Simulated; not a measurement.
# NaSr2IO6 (Fm-3m): single point from a YAML input

Wanted for NaSr2IO6 (Fm-3m): a single point from a YAML input.

Computed with an electronic-structure code through its Python package. Level of theory: DFT LDA, plane waves, PAW.

### Step 1. Starting point

The structure is cubic, space group Fm-3m (No. 225). Conventional cell: a = 8.219 Å, b = 8.219 Å, c = 8.219 Å, α = 90.00°, β = 90.00°, γ = 90.00°. Around Na (site symmetry m-3m) lie 6 O at 2.22 Å. Sr (site symmetry -43m) has 12 O at 2.91 Å as nearest neighbours. Around I (site symmetry m-3m) lie 6 O at 1.89 Å. O (site symmetry 4mm) is surrounded by 1 I at 1.89 Å and 1 Na at 2.22 Å.

The script holds or builds the structure itself.

### Step 2. Script

run_yaml_run.py reads:

```python
import dft
import numpy as np

INPUT = """
crystal:
  lattice:
    - [0.0, 4.109715, 4.109715]
    - [4.109715, 0.0, 4.109715]
    - [4.109715, 4.109715, 0.0]
  atoms:
    - { symbol: Na, position: [0.5, 0.5, 0.5] }
    - { symbol: Sr, position: [0.25, 0.25, 0.25] }
    - { symbol: Sr, position: [0.75, 0.75, 0.75] }
    - { symbol: I, position: [0.0, 0.0, 0.0] }
    - { symbol: O, position: [0.769851, 0.230149, 0.230149] }
    - { symbol: O, position: [0.230149, 0.769851, 0.769851] }
    - { symbol: O, position: [0.230149, 0.769851, 0.230149] }
    - { symbol: O, position: [0.769851, 0.230149, 0.769851] }
    - { symbol: O, position: [0.230149, 0.230149, 0.769851] }
    - { symbol: O, position: [0.769851, 0.769851, 0.230149] }
kpoints:
  mp_grid: { grid: [5, 5, 5] }
hamiltonian:
  xc: lda
scf:
  occupations: { method: fermi_dirac, width: 0.1 }
basis:
  ecutwfc: 470
output:
  forces: true
  stress: true
total_charge: -1
"""

planned = dft.Session.from_yaml(INPUT).plan(threads=1, pin="off")
outcome = planned.execute()
rep = outcome.report

n_atoms = len(rep["lattice"]["sites"])
print("F =", round(rep["free_energy_ev"], 4), "eV for", n_atoms, "atoms")
print("E(sigma -> 0) =", round(rep["energy_sigma0_ev"], 4), "eV, TS =", round(rep["entropy_ts_ev"], 5), "eV")
print("closed by", rep["closed_by"], "after", rep["n_iterations"], "iterations")

sigma = rep["stress_gpa"]
voigt = [sigma[0][0], sigma[1][1], sigma[2][2], sigma[1][2], sigma[0][2], sigma[0][1]]
print("stress xx yy zz yz xz xy (GPa, compression positive):", " ".join(f"{s:.3f}" for s in voigt))
print("P =", round(10 * float(np.mean(voigt[:3])), 2), "kbar")
```

### Step 3. Launch

The run is started by

```sh
> python run_yaml_run.py
```

The log of the run:

```text
F = -19035.1575 eV for 10 atoms
E(sigma -> 0) = -19035.1171 eV, TS = 0.0808 eV
closed by deck_thresholds after 10 iterations
stress xx yy zz yz xz xy (GPa, compression positive): -1.797 -1.797 -1.797 -0.000 0.000 0.000
P = -17.97 kbar
```

It took 5.5 s on 1 thread of Arm Neoverse V2, shared host; peak memory 0.48 GiB.

Lines on the test bed's own set-up are left out of the output.

### Step 4. What the engine kept of the run

From the engine's report, whether the script printed it or not:

| item | value |
| --- | --- |
| SCF cycles in all | 10 |
| k-points solved | 10 |
| plane waves | 3215 |
| bands | 52 |
| valence electrons | 83 |
| free energy (eV) | -19035.15753 |
| Fermi level (eV) | 11.420 |
| pressure (GPa; positive when compressed) | -1.80 |

### Step 5. Outcome

```
       quantity                                value
    free energy  -19035.1575 eV (-1903.5158 eV/atom)
gap on the mesh                                 none
       pressure                            -1.80 GPa
  largest force                           2.347 eV/Å
```

Filled and empty levels meet on the mesh: no gap at this level. The pressure of -1.8 GPa means that the cell would shrink if relaxed at this level. Forces reach 2.35 eV/Å, so the atoms aren't at rest. Notes:
- The cell holds an odd number of electrons and is run without spin, so a magnetic state may lie lower.
- The mesh is modest for a metal, so energies can be off by several to tens of meV an atom and pressures by half a GPa or more; differences at equal mesh fare better.
- This cell is a computed structure, which may not be the phase found in nature.
